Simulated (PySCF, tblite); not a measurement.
# C4H16GeSi2: geometry, infrared bands and NMR shifts

Wanted: the infrared bands and NMR shifts of C4H16GeSi2 (`CCC[SiH2][Si@H](C)[GeH3]`), by calculation.

The runs use tblite 0.8.0 and PySCF 2.14.0, with density-fitted response routines of our own; the level of theory stands in each step. All values are computed, except where a source is named. Atoms count from 0, in the outputs and in this text.

### 1 Starting geometry

23 atoms, charge 0, multiplicity 1; geometry from: force field or distance geometry start.

Bonds of the start (Å): C0–C1 1.53, C1–C2 1.51, C2–Si3 1.87, Si3–Si4 2.24, Si4–C5 1.87, Si4–Ge6 2.31, C0–H7 1.11, C0–H8 1.11, C0–H9 1.12, C1–H10 1.12, C1–H11 1.12, C2–H12 1.10, C2–H13 1.12, Si3–H14 1.47, Si3–H15 1.45, Si4–H16 1.47, C5–H17 1.10, C5–H18 1.11, C5–H19 1.11, Ge6–H20 1.55, Ge6–H21 1.55, Ge6–H22 1.56.

### 2 Relaxing the molecule with GFN2-xTB

Job settings and geometry (Å):

```
{"job": {"kind": "relax", "xc": "GFN2-xTB", "basis": "xTB"}, "charge": 0, "multiplicity": 1}
C      3.199600     1.350900    -0.027200
C      2.130400     0.259100     0.029400
C      1.248300     0.275500    -1.197400
Si    -0.046100    -1.077400    -1.143400
Si    -1.394100    -0.785500     0.627000
C     -2.843500    -1.958100     0.501300
Ge    -2.160800     1.398700     0.607400
H      3.831800     1.319000     0.888200
H      3.844100     1.210700    -0.916500
H      2.701300     2.350600    -0.073500
H      1.517500     0.404400     0.951000
H      2.641900    -0.733600     0.116600
H      1.847300     0.135600    -2.105300
H      0.716700     1.253800    -1.274400
H      0.615300    -2.383700    -1.026800
H     -0.853300    -1.041400    -2.351800
H     -0.646000    -1.031100     1.864600
H     -3.398700    -1.768400    -0.434400
H     -3.510100    -1.799600     1.379400
H     -2.461400    -3.000900     0.510000
H     -0.954500     2.365600     0.713200
H     -2.930100     1.661500    -0.707800
H     -3.100600     1.621400     1.832500
```

Command:

```
$ OMP_NUM_THREADS=1 python probes_run.py task.json out
```

This one command runs all jobs of the session in turn.

The log of the run:

```text
step      E/eV     max force
  0    -600.49072    0.911
  1    -600.60744    0.707
  2    -600.69270    0.539
  3    -600.73734    0.487
  4    -600.78637    0.422
  5    -600.81351    0.428
  6    -600.84350    0.475
  7    -600.86400    0.358
  8    -600.88053    0.250
  9    -600.89140    0.227
 10    -600.89785    0.155
 11    -600.90177    0.188
 12    -600.90544    0.202
 13    -600.90916    0.158
 14    -600.91223    0.138
 15    -600.91399    0.095
 16    -600.91484    0.067
 17    -600.91547    0.063
 18    -600.91625    0.069
 19    -600.91722    0.084
 20    -600.91817    0.062
 21    -600.91885    0.049
 22    -600.91928    0.050
 23    -600.91959    0.044
 24    -600.91986    0.033
 25    -600.92009    0.036
 26    -600.92031    0.035
 27    -600.92056    0.048
 28    -600.92093    0.055
 29    -600.92145    0.060
 30    -600.92207    0.063
 31    -600.92261    0.064
 32    -600.92299    0.051
 33    -600.92326    0.039
 34    -600.92351    0.040
 35    -600.92376    0.042
 36    -600.92397    0.041
 37    -600.92412    0.028
 38    -600.92425    0.030
 39    -600.92437    0.028
 40    -600.92448    0.032
 41    -600.92455    0.024
 42    -600.92460    0.018
 43    -600.92467    0.022
 44    -600.92475    0.030
 45    -600.92483    0.027
 46    -600.92490    0.021
 47    -600.92495    0.023
 48    -600.92500    0.030
 49    -600.92507    0.030
 50    -600.92514    0.023
 51    -600.92520    0.020
 52    -600.92525    0.016
 53    -600.92531    0.021
 54    -600.92539    0.028
 55    -600.92549    0.033
 56    -600.92563    0.035
 57    -600.92580    0.025
 58    -600.92598    0.031
 59    -600.92617    0.036
 60    -600.92635    0.033
 61    -600.92651    0.029
 62    -600.92668    0.031
 63    -600.92687    0.038
 64    -600.92706    0.037
 65    -600.92724    0.037
 66    -600.92739    0.027
 67    -600.92755    0.035
 68    -600.92773    0.043
 69    -600.92790    0.036
 70    -600.92803    0.025
 71    -600.92814    0.027
 72    -600.92828    0.046
 73    -600.92845    0.051
 74    -600.92860    0.034
 75    -600.92870    0.021
 76    -600.92877    0.022
 77    -600.92889    0.039
 78    -600.92912    0.062
 79    -600.92947    0.073
 80    -600.92985    0.058
 81    -600.93010    0.034
 82    -600.93026    0.030
 83    -600.93043    0.046
 84    -600.93076    0.064
 85    -600.93123    0.064
 86    -600.93167    0.040
 87    -600.93192    0.034
 88    -600.93210    0.030
 89    -600.93231    0.050
 90    -600.93258    0.057
 91    -600.93290    0.039
 92    -600.93315    0.035
 93    -600.93329    0.035
 94    -600.93356    0.039
 95    -600.93389    0.036
 96    -600.93426    0.042
 97    -600.93464    0.054
 98    -600.93505    0.055
 99    -600.93549    0.043
100    -600.93591    0.040
101    -600.93623    0.032
102    -600.93646    0.036
103    -600.93666    0.034
104    -600.93685    0.034
105    -600.93706    0.032
106    -600.93730    0.028
107    -600.93749    0.029
108    -600.93765    0.026
109    -600.93781    0.021
110    -600.93793    0.020
111    -600.93803    0.020
112    -600.93810    0.017
113    -600.93816    0.017
114    -600.93822    0.016
115    -600.93828    0.015
116    -600.93832    0.018
117    -600.93836    0.016
118    -600.93840    0.016
119    -600.93845    0.017
120    -600.93850    0.018
121    -600.93855    0.015
122    -600.93860    0.016
123    -600.93865    0.017
124    -600.93870    0.020
125    -600.93877    0.025
126    -600.93886    0.026
127    -600.93898    0.023
128    -600.93911    0.021
129    -600.93922    0.020
130    -600.93929    0.018
131    -600.93935    0.022
132    -600.93943    0.025
133    -600.93956    0.023
134    -600.93969    0.029
135    -600.93984    0.027
136    -600.93996    0.023
137    -600.94005    0.017
138    -600.94011    0.015
139    -600.94016    0.014
140    -600.94021    0.018
141    -600.94026    0.019
142    -600.94033    0.017
143    -600.94038    0.017
144    -600.94043    0.014
145    -600.94046    0.014
146    -600.94050    0.016
147    -600.94055    0.015
148    -600.94060    0.012
149    -600.94063    0.013
150    -600.94067    0.013
151    -600.94070    0.014
152    -600.94074    0.014
153    -600.94078    0.013
154    -600.94082    0.015
155    -600.94086    0.016
156    -600.94090    0.022
157    -600.94096    0.024
158    -600.94102    0.017
159    -600.94107    0.016
160    -600.94112    0.021
161    -600.94117    0.021
162    -600.94122    0.021
163    -600.94129    0.022
164    -600.94137    0.019
165    -600.94146    0.023
166    -600.94154    0.035
167    -600.94163    0.033
168    -600.94172    0.025
169    -600.94180    0.021
170    -600.94186    0.019
171    -600.94190    0.022
172    -600.94195    0.021
173    -600.94201    0.020
174    -600.94206    0.019
175    -600.94210    0.013
176    -600.94213    0.009
```

The steps of the relaxation: (not every step is listed)

```csv
step,energy from step 0 (eV),largest force (eV/Å)
0,0.0000,0.9106
1,-0.1167,0.7066
2,-0.2020,0.5393
3,-0.2466,0.4868
4,-0.2957,0.4221
5,-0.3228,0.4284
6,-0.3528,0.4753
7,-0.3733,0.3577
8,-0.3898,0.2502
24,-0.4291,0.0333
40,-0.4338,0.0323
56,-0.4349,0.0352
72,-0.4376,0.0459
88,-0.4414,0.0305
104,-0.4461,0.0343
120,-0.4478,0.0185
136,-0.4492,0.0228
152,-0.4500,0.0136
168,-0.4510,0.0249
171,-0.4512,0.0218
172,-0.4512,0.0215
173,-0.4513,0.0204
174,-0.4513,0.0194
175,-0.4514,0.0129
176,-0.4514,0.0093
```

Close pairs (by a distance rule), those that changed most:

```csv
bond,before (Å),after (Å),change (Å)
Si3–Si4,2.244,2.330,+0.086
Ge6–H22,1.560,1.504,-0.056
Ge6–H20,1.550,1.503,-0.046
Si4–Ge6,2.315,2.359,+0.045
Ge6–H21,1.546,1.505,-0.041
Si4–C5,1.869,1.904,+0.036
C2–Si3,1.873,1.905,+0.032
C0–H9,1.118,1.089,-0.029
```

The end geometry stands in the next job.

### 3 Infrared spectrum with GFN2-xTB

Job settings and geometry (Å):

```
{"job": {"kind": "ir", "xc": "GFN2-xTB", "basis": "xTB"}, "charge": 0, "multiplicity": 1}
C      2.903314     1.634396    -0.148349
C      2.090537     0.350737    -0.027220
C      1.245307     0.091255    -1.269522
Si     0.125602    -1.437931    -1.080528
Si    -1.365120    -0.998912     0.655849
C     -3.054917    -1.827885     0.365198
Ge    -1.758338     1.314367     0.903523
H      3.512063     1.792199     0.739578
H      3.562237     1.589137    -1.013557
H      2.239317     2.488816    -0.266691
H      1.437915     0.425447     0.849286
H      2.765110    -0.493046     0.137060
H      1.905191    -0.011443    -2.132677
H      0.623025     0.971040    -1.458672
H      0.984160    -2.608293    -0.844479
H     -0.530572    -1.673643    -2.376792
H     -0.881583    -1.486930     1.963508
H     -3.514614    -1.463710    -0.550209
H     -3.740963    -1.621158     1.182674
H     -2.959129    -2.905946     0.277668
H     -0.658837     2.114167     1.545161
H     -1.970603     2.055516    -0.389601
H     -2.963855     1.728804     1.700895
```

The log of the run:

```text
mode    cm-1     km/mol
  1      14.2      0.21
  2      35.3      0.07
  3      43.1      0.09
  4      84.4      1.10
  5      95.0      0.18
  6     123.6      1.67
  7     131.8      1.97
  8     140.0      5.35
  9     151.2      1.85
 10     215.6      1.60
 11     242.0      0.06
 12     314.5     14.63
 13     344.9      9.86
 14     354.8     18.65
 15     360.5     13.03
 16     409.8     37.85
 17     448.9      0.86
 18     555.9     11.87
 19     580.6    394.70
 20     618.0    151.65
 21     640.4    123.51
 22     735.2     75.30
 23     740.6     73.36
 24     760.3    108.10
 25     798.0    405.36
 26     800.2    163.65
 27     817.5    241.82
 28     837.7    110.57
 29     845.7     78.71
 30     899.4    129.77
 31     901.8    130.02
 32     954.2      2.67
 33    1009.5     29.11
 34    1078.2      5.15
 35    1116.3     16.04
 36    1228.6      1.08
 37    1246.3      2.66
 38    1285.4      0.14
 39    1352.9      5.50
 40    1366.2      5.97
 41    1414.8      2.04
 42    1481.9      1.62
 43    1484.2      0.72
 44    1488.6      0.66
 45    1493.6      1.37
 46    1503.3      2.66
 47    1505.2      1.11
 48    1899.0    260.60
 49    1989.5    496.94
 50    1997.3    542.50
 51    2116.1    253.37
 52    2174.4    497.62
 53    2186.7    244.10
 54    2928.2     39.44
 55    2941.3     71.65
 56    2969.5     40.26
 57    2976.2     30.93
 58    3022.2     24.48
 59    3023.5     51.38
 60    3024.5     19.42
 61    3025.3     45.94
 62    3030.7     30.48
 63    3038.2     21.83
```

Which atoms move in the most intense modes:

| cm⁻¹ | km/mol | atoms |
| --- | --- | --- |
| 581 | 394.7 | H16 70 %, H14 16 % |
| 798 | 405.4 | H19 30 %, H18 22 %, C5 12 % |
| 1899 | 260.6 | H21 38 %, H22 31 %, H20 30 % |
| 1990 | 496.9 | H21 59 %, H22 27 %, H20 12 % |
| 1997 | 542.5 | H20 57 %, H22 41 % |
| 2116 | 253.4 | H16 94 % |
| 2174 | 497.6 | H15 85 % |
| 2187 | 244.1 | H14 88 % |

### 4 Nuclear shieldings: PBE0/pcSseg-1

Settings changed since step 3:

```diff
@@ -1,2 +1,2 @@
-{"job": {"kind": "ir", "xc": "GFN2-xTB", "basis": "xTB"}, "charge": 0, "multiplicity": 1}
+{"job": {"kind": "nmr", "xc": "PBE0", "basis": "pcSseg-1"}, "charge": 0, "multiplicity": 1}
 C      2.903314     1.634396    -0.148349
```

Method: GIAO PBE0/pcSseg-1 NMR shielding, non-relativistic, gas phase.

The log of the run:

```text
coarse grid: 80512 points
cycle   1  E = -2816.9939334310  dE = -4.987e-01  |g| = 9.319e-01  |ddm| = 4.170e+00
cycle   2  E = -2816.9628093461  dE =  3.112e-02  |g| = 9.416e-01  |ddm| = 1.060e+00
cycle   3  E = -2817.0811822619  dE = -1.184e-01  |g| = 8.501e-02  |ddm| = 6.801e-01
cycle   4  E = -2817.0826683556  dE = -1.486e-03  |g| = 2.175e-02  |ddm| = 9.585e-02
cycle   5  E = -2817.0827784407  dE = -1.101e-04  |g| = 5.059e-03  |ddm| = 2.172e-02
cycle   6  E = -2817.0827833688  dE = -4.928e-06  |g| = 1.061e-03  |ddm| = 5.570e-03
final grid: 167680 points
cycle   7  E = -2817.0827182940  dE = -4.615e-08  |g| = 1.288e-03  |ddm| = 3.873e-03
cycle   8  E = -2817.0827180700  dE =  2.240e-07  |g| = 1.720e-03  |ddm| = 3.193e-03
cycle   9  E = -2817.0827187041  dE = -6.342e-07  |g| = 1.040e-04  |ddm| = 1.614e-03
cycle  10  E = -2817.0827187072  dE = -3.053e-09  |g| = 1.829e-05  |ddm| = 1.584e-04
cycle  11  E = -2817.0827187073  dE = -5.639e-11  |g| = 3.715e-06  |ddm| = 1.773e-05
converged SCF energy = -2817.0827187073

GIAO shielding tensors (ppm)
atom      isotropic    diamagn.    paramagn.     s11        s22        s33       span
  0 C      165.676     245.437     -79.761    150.844    158.235    187.948     37.103
  1 C      161.309     249.988     -88.679    154.210    157.389    172.329     18.118
  2 C      171.157     255.737     -84.579    161.992    165.106    186.374     24.382
  3 Si     418.813     882.139    -463.327    390.414    400.924    465.099     74.685
  4 Si     427.285     881.796    -454.511    394.056    422.979    464.820     70.764
  5 C      193.678     250.855     -57.177    188.544    194.843    197.647      9.104
  6 Ge    1704.877    2759.769   -1054.892   1656.651   1697.694   1760.286    103.635
  7 H       30.381      28.043       2.338     25.707     27.257     38.180     12.473
  8 H       30.747      28.393       2.354     26.547     28.521     37.174     10.627
  9 H       30.726      30.205       0.521     26.223     30.328     35.626      9.403
 10 H       30.528      34.930      -4.402     25.149     30.794     35.641     10.492
 11 H       30.404      32.294      -1.889     25.011     30.290     35.912     10.902
 12 H       30.811      32.545      -1.734     25.591     29.367     37.474     11.883
 13 H       31.155      35.463      -4.309     27.860     30.549     35.054      7.194
 14 H       27.772      30.605      -2.833     24.054     25.865     33.397      9.343
 15 H       27.705      30.628      -2.923     23.839     25.901     33.375      9.536
 16 H       27.460      30.895      -3.436     24.180     25.534     32.665      8.486
 17 H       31.529      30.417       1.112     26.841     29.597     38.149     11.308
 18 H       31.269      28.547       2.723     25.575     29.026     39.207     13.633
 19 H       31.345      28.738       2.607     25.731     28.513     39.793     14.062
 20 H       28.595      31.688      -3.093     21.121     24.449     40.214     19.092
 21 H       28.621      31.668      -3.047     21.992     23.993     39.879     17.888
 22 H       28.556      30.568      -2.012     21.559     22.780     41.329     19.770
```

Run time: 1.8 min. Hardware: 1 thread of Arm Neoverse N1, shared host; peak memory 1.1 GiB.

The references, computed at this level on geometries of the same kind, shield at (ppm): 1H TMS 31.72, 13C TMS 186.9, 29Si TMS 349.2, 73Ge GeMe4 1331. Their shielding less the atom's gives the shift. The references are single molecules in the gas phase. Atoms listed in one row are averaged.

```
        atoms                                environment  σ (ppm)  δ (ppm)
           C1                                    sp3 CH2    161.3     25.6
           C0                              methyl carbon    165.7     21.2
           C2                       sp3 CH2 bonded to Si    171.2     15.8
           C5                 methyl carbon bonded to Si    193.7     -6.8
          H16  hydrogen on a silicon bonded to C, Ge, Si    27.46     4.26
          H15      hydrogen on a silicon bonded to C, Si    27.71     4.01
          H14      hydrogen on a silicon bonded to C, Si    27.77     3.95
H20, H21, H22       hydrogen on a germanium bonded to Si    28.59     3.13
          H11                     hydrogen on an sp3 CH2    30.40     1.31
          H10                     hydrogen on an sp3 CH2    30.53     1.19
   H7, H8, H9                hydrogen on a methyl carbon    30.62     1.10
          H12        hydrogen on an sp3 CH2 bonded to Si    30.81     0.91
          H13        hydrogen on an sp3 CH2 bonded to Si    31.15     0.56
H17, H18, H19   hydrogen on a methyl carbon bonded to Si    31.38     0.34
          Si3               silicon bonded to C, Si, 2 H    418.8    -69.7
          Si4             silicon bonded to C, Ge, Si, H    427.3    -78.1
          Ge6                germanium bonded to Si, 3 H     1705     -374
```

Charges from the same density, by scheme (e):

| atoms | Mulliken | IAO | Hirshfeld | ESP fit |
| --- | --- | --- | --- | --- |
| C0 | -0.25 | -0.41 | -0.12 | -0.41 |
| C1 | -0.31 | -0.24 | -0.07 | 0.34 |
| C2 | -0.54 | -0.52 | -0.16 | -0.35 |
| Si3 | 0.40 | 0.46 | 0.24 | 0.12 |
| Si4 | 0.25 | 0.34 | 0.20 | 0.42 |
| C5 | -0.60 | -0.69 | -0.21 | -0.58 |
| Ge6 | -0.17 | 0.16 | 0.19 | 0.07 |

Mayer bond orders: C0–C1 1.07, C1–C2 1.02, C2–Si3 0.92, Si3–Si4 0.89, Si4–C5 0.96, Si4–Ge6 0.88.

The fields below are evaluated on a grid from the run's orbitals.

Frontier orbitals at PBE0/pcSseg-1, with the share of their density that lies nearest to each atom:

| orbital | energy (eV) | lies on |
| --- | --- | --- |
| HOMO | -7.93 | Si3, Si4 about 25 % each; Ge6 10 %; C2 6 % |
| LUMO | -0.42 | Si4 18 %; Si3 12 %; H14, H22 about 9 % each |

ELF in a plane through or near 7 of the atoms.

Ten even steps from ' ' (0.00) to '@' (1.00):
```
                                                        
                                                        
                                  ..--::                
                        ==##==....##@@@@++              
                      ++@@@@@@**==@@@@@@@@::            
                      ==@@@@@@++::++@@@@##..            
              ::--      %%@@%%..--..++==                
          ::==++**::      --==::::--++..    --::        
        ..==**==++::::==    --##@@@@**::..##@@@@--      
        ::++++==##%%**##::  ::++....::##**@@@@@@++      
        **%%##++##::--**..  ++%%..**::@@--::##++..      
        --**--  --++**++====++@@@@++++##**%%##--        
                ..::..::==....::%%**..::@@@@@@##        
                        ==++::::--::    %%@@@@**        
                        %%@@@@@@::        --::          
                      ..@@@@@@%%::                      
                        ++%%##--                        
                                                        
                                                        
                                                        
```
The map spans 13.6 Å across and 11.4 Å up, centred on the molecule. Atoms in the plane (x, y in Å): C0 (-3.3, 0.5), C1 (-2.0, -0.3), Si4 (1.7, -0.1), C5 (3.6, -0.4), H18 (4.2, 0.3), H19 (3.9, -1.4), H20 (0.0, 2.7).

On the surface of density 0.002 e/bohr³ the electrostatic potential runs from -0.13 to 0.88 V.

### 5 Summary of results

| quantity | value |
| --- | --- |
| strongest single infrared mode (GFN2-xTB) | 1997 cm⁻¹, 542 km/mol |
| zero-point energy (GFN2-xTB) | 110.6 kcal/mol |
| 13C shifts against TMS (PBE0/pcSseg-1) | 25.6, 21.2, 15.8, -6.8 ppm |
| 1H shifts against TMS (PBE0/pcSseg-1, means over atoms taken as alike) | 4.26, 4.01, 3.95, 3.13, 1.31, 1.19, 1.10, 0.91, 0.56, 0.34 ppm |
| 29Si shifts against TMS (PBE0/pcSseg-1) | -69.7, -78.1 ppm |
| 73Ge shifts against GeMe4 (PBE0/pcSseg-1) | -374 ppm |
| surface potential, least and greatest | -0.13 V and 0.88 V |

What this shows: Over 176 steps the energy fell by 0.451 eV; of the close pairs, Si3–Si4 changed most, 2.244 to 2.330 Å. All 63 modes are real, so the xTB geometry is a minimum. The strongest single mode, at 1997 cm⁻¹, moves mainly H20 and H22. Unscaled tight-binding wavenumbers are off by several per cent, some by more. Its intensities can rank the bands wrongly. At PBE0/pcSseg-1: Shielding is most anisotropic at Ge6 (span 104 ppm, paramagnetic term -1055 ppm). By nearest atom (PBE0/pcSseg-1), the HOMO sits on Si3, Si4 about 25 % each; Ge6 10 % and the LUMO on Si4 18 %; Si3 12 %. Spin-orbit coupling is left out, which matters for shieldings and couplings at and beside the heavy atoms.
